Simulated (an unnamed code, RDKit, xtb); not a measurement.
# C2H10N2OSi: ranking a sample of isomers, part 2 of 2

Which of a sample of isomers of C2H10N2OSi is the most stable in the gas at 298.15 K, and what are its properties? The sample is small against all isomers, and the most stable one of this formula need not be in it.

xtb, the unnamed code and PySCF; isolated molecules. Earlier steps stand in the parts before.

**10. c297b at MP2/def2-TZVPP**

The input, input.yaml:

```yaml
crystal:
  periodic: [false, false, false]
  atoms:
    - symbol: C
      position_ang: [2.061778, 0.020601, 0.435302]
    - symbol: C
      position_ang: [0.818597, 0.609042, -0.210173]
    - symbol: N
      position_ang: [-0.892606, 0.945366, -3.057717]
    - symbol: N
      position_ang: [-2.641289, 0.492387, -0.987645]
    - symbol: O
      position_ang: [0.127201, -0.401207, -0.919169]
    - symbol: Si
      position_ang: [-1.277525, -0.178809, -1.800553]
    - symbol: H
      position_ang: [2.613583, 0.791446, 0.997526]
    - symbol: H
      position_ang: [2.731990, -0.399795, -0.331036]
    - symbol: H
      position_ang: [1.789527, -0.790691, 1.128540]
    - symbol: H
      position_ang: [1.097184, 1.437697, -0.889890]
    - symbol: H
      position_ang: [0.160964, 1.047311, 0.567253]
    - symbol: H
      position_ang: [-1.649255, -1.570362, -2.166053]
    - symbol: H
      position_ang: [-0.020834, 0.847391, -3.569349]
    - symbol: H
      position_ang: [-1.628097, 1.306576, -3.657367]
    - symbol: H
      position_ang: [-3.227128, -0.081345, -0.390103]
    - symbol: H
      position_ang: [-2.674401, 1.470877, -0.719810]
basis:
  gaussian: {orbitals: def2-TZVPP}
correlation: {method: mp2, frozen_orbitals: {C: 1, "N": 1, Si: 5, O: 1, H: 0}}
```

Launch:

```bash
dft run input.yaml --threads 4 --pin off --max-ram 7830MiB --events-out events.jsonl --progress --plain --runs-dir runs
```

Output:

```text
Warning: RAYON_NUM_THREADS=4 ignored (pool sized by the plan → 4); use --threads N
Functional definition: HF
  name "HF"
  exchange = exact_x
  correlation = 0
1972 factors; integrals over basis functions are off by at most 9.1e-4 eV
mean field evaluation 1: about -15081.7453 eV, gradient 5.6e1 eV
mean field evaluation 2: about -15082.0437 eV, gradient 5.6e1 eV
mean field evaluation 4: about -15088.5237 eV, gradient 4.7e0 eV
mean field evaluation 8: about -15088.6044 eV, gradient 3.4e-1 eV
mean field -15088.60474937 eV, -554.4959971155 hartree, gradient 2.6e-6 eV, S^2 0.000000; 0 other end points of the search recorded, 0 dependent functions left out
10 core orbitals not correlated: weight in the atoms' cores, before any rotation towards them, 1.000 or more for the frozen orbitals, at most 0.000 for the correlated occupied ones
reference -15088.60474937 eV, -554.4959971155 hartree; 19, 19 occupied and 308, 308 virtual orbitals, 1972 factors
second order -31.01222909 eV of doubles, -0.00000000 eV of singles
Total energy: -15119.61697845 eV, -555.6356755137 hartree
```

Wall time 11 s (4 threads of Arm Neoverse V1, shared host); peak memory 1 GiB.

**11. c120d at CCSD(T)/def2-SVP**

The input, input.yaml:

```yaml
crystal:
  periodic: [false, false, false]
  atoms:
    - {symbol: C, position_ang: [-0.875961, -1.574695, 0.203602]}
    - {symbol: C, position_ang: [1.689449, 3.280012, -0.033166]}
    - {symbol: "N", position_ang: [-0.486632, -0.184743, 0.360786]}
    - {symbol: N, position_ang: [0.705076, 2.220625, -0.148198]}
    - {symbol: O, position_ang: [1.458599, -0.232289, -1.564506]}
    - {symbol: Si, position_ang: [1.013137, 0.523145, -0.134961]}
    - {symbol: H, position_ang: [-1.935342, -1.675530, -0.097450]}
    - {symbol: H, position_ang: [-0.266845, -2.036559, -0.588367]}
    - {symbol: H, position_ang: [-0.734754, -2.182485, 1.119244]}
    - {symbol: H, position_ang: [-1.006501, 0.308049, 1.081281]}
    - {symbol: H, position_ang: [2.227062, 0.328397, 0.700686]}
    - {symbol: H, position_ang: [0.801509, -0.212444, -2.271282]}
    - {symbol: H, position_ang: [-0.205432, 2.534142, -0.472710]}
    - {symbol: H, position_ang: [2.627622, 2.874002, 0.377596]}
    - {symbol: H, position_ang: [1.941489, 3.757759, -1.000295]}
    - {symbol: H, position_ang: [1.357851, 4.080248, 0.653935]}
basis:
  gaussian:
    orbitals: def2-SVP
correlation:
  method: ccsd_t
  frozen_orbitals: {C: 1, "N": 1, Si: 5, O: 1, H: 0}
```

Launch:

```bash
dft run input.yaml --threads 4 --pin off --max-ram 7830MiB --events-out events.jsonl --progress --plain --runs-dir runs
```

Output, shortened:

```text
Warning: RAYON_NUM_THREADS=4 ignored (pool sized by the plan → 4); use --threads N
[... 2 set-up lines as earlier in the session ...]
[...]
1395 factors; integrals over basis functions are off by at most 1.1e-3 eV
[...]
mean field -15076.56270351 eV, -554.0534600929 hartree, gradient 2.1e-6 eV, S^2 0.000000; 0 other end points of the search recorded, 0 dependent functions left out
10 core orbitals not correlated: weight in the atoms' cores, before any rotation towards them, 1.000 or more for the frozen orbitals, at most 0.000 for the correlated occupied ones
reference -15076.56270351 eV, -554.0534600929 hartree; 19, 19 occupied and 109, 109 virtual orbitals, 1395 factors
second order -24.76822410 eV of doubles, -0.00000000 eV of singles
cycle   1  -25.75554328 eV  change   -9.9e-1 eV  update   1.0e-1
[...]
cycle   9  -26.51128122 eV  change    1.6e-6 eV  update   1.5e-5
perturbative correction -0.68418913 eV, -0.0251434868 hartree
Total energy: -15103.75817386 eV, -555.0528751945 hartree
```

Wall time 24 s (4 threads of Arm Neoverse V1, shared host); peak memory 1.1 GiB.

**12. The ranking**

Energies in kcal/mol from c297b; G adds the thermal terms to the CCSD(T)/def2-SVP + MP2/def2-TZVPP - MP2/def2-SVP energy. The columns left of the relaxed level are at the tight-binding geometries.

| label | SMILES | spin | GFN2-xTB | HF/STO-3G | r2SCAN-D4/def2-SVP | B3LYP/def2-SVP | HF/def2-SVP | MP2/def2-SVP | CCSD(T)/def2-SVP + MP2/def2-TZVPP - MP2/def2-SVP | G | share at equilibrium | T1 |
| --- | --- | --- | --- | --- | --- | --- | --- | --- | --- | --- | --- | --- |
| c297b | CCO[SiH](N)N | singlet | 0.0 | 0.0 | 0.0 | 0.0 | 0.0 | 0.0 | 0.0 | 0.0 | 100.0 % | 0.010 |
| c120d | CN[SiH](O)NC | singlet | -3.7 | 8.1 | 10.0 | 7.7 | 8.6 | 7.6 | 9.0 | 9.9 | < 0.1 % | 0.010 |
| c293a | CN[Si@H](N)OC | singlet | 3.5 | 3.2 | 11.6 | 10.7 | 11.0 | 12.4 | 13.0 | 13.0 | < 0.1 % | 0.010 |

Lowest found: c297b, `CCO[SiH](N)N`, a singlet. Bond lengths: C1–C2 1.519 Å, C2–O5 1.415 Å, N3–Si6 1.730 Å, N4–Si6 1.724 Å, O5–Si6 1.673 Å, C1–H7 1.102 Å, C1–H8 1.101 Å, C1–H9 1.101 Å, C2–H10 1.107 Å, C2–H11 1.109 Å, Si6–H12 1.486 Å, N3–H13 1.016 Å, N3–H14 1.015 Å, N4–H15 1.015 Å, N4–H16 1.015 Å. Some angles: C1–C2–O5 109.6°, C2–O5–Si6 125.4°, N3–Si6–N4 105.4°, N3–Si6–O5 106.4°, N4–Si6–O5 117.9°, C1–C2–H10 110.2°, C1–C2–H11 109.9°, O5–C2–H10 110.5°, O5–C2–H11 110.1°, C2–C1–H7 110.8°.

```xyz
16

C     2.0618    0.0206    0.4353
C     0.8186    0.6090   -0.2102
N    -0.8926    0.9454   -3.0577
N    -2.6413    0.4924   -0.9876
O     0.1272   -0.4012   -0.9192
Si   -1.2775   -0.1788   -1.8006
H     2.6136    0.7914    0.9975
H     2.7320   -0.3998   -0.3310
H     1.7895   -0.7907    1.1285
H     1.0972    1.4377   -0.8899
H     0.1610    1.0473    0.5673
H    -1.6493   -1.5704   -2.1661
H    -0.0208    0.8474   -3.5693
H    -1.6281    1.3066   -3.6574
H    -3.2271   -0.0813   -0.3901
H    -2.6744    1.4709   -0.7198
```

**13. Outcome**

This closing draws on all 2 parts.

| quantity | value |
| --- | --- |
| lowest structure found | CCO[SiH](N)N, singlet |
| next finalist | CN[SiH](O)NC, singlet, 9.9 kcal/mol higher in G |
| share at equilibrium, among the finalists | 100.0 % |
| funnel | 14 starts, 14 minima at GFN2-xTB, 8 screening runs, 3 relaxed, 3 ranked |

In words: `CCO[SiH](N)N` comes out lowest. The margin of 9.9 kcal/mol over the next finalist is beyond the usual error of the last level; it says nothing of structures that weren't ranked. HF/STO-3G, r2SCAN-D4/def2-SVP, B3LYP/def2-SVP, HF/def2-SVP and MP2/def2-SVP already put its bonding pattern lowest among the structures in one piece; GFN2-xTB favours the singlet CN[SiH](O)NC. 4 minima inside the window were never screened. Lowest found is not proven lowest: the search is finite, and each finalist counts with one conformer. Only 4 drawn patterns were tried, so whole families of isomers are missing, and the result ranks this sample alone. The lowest isomer need not be the one that is made and kept in a bottle, which depends on barriers.
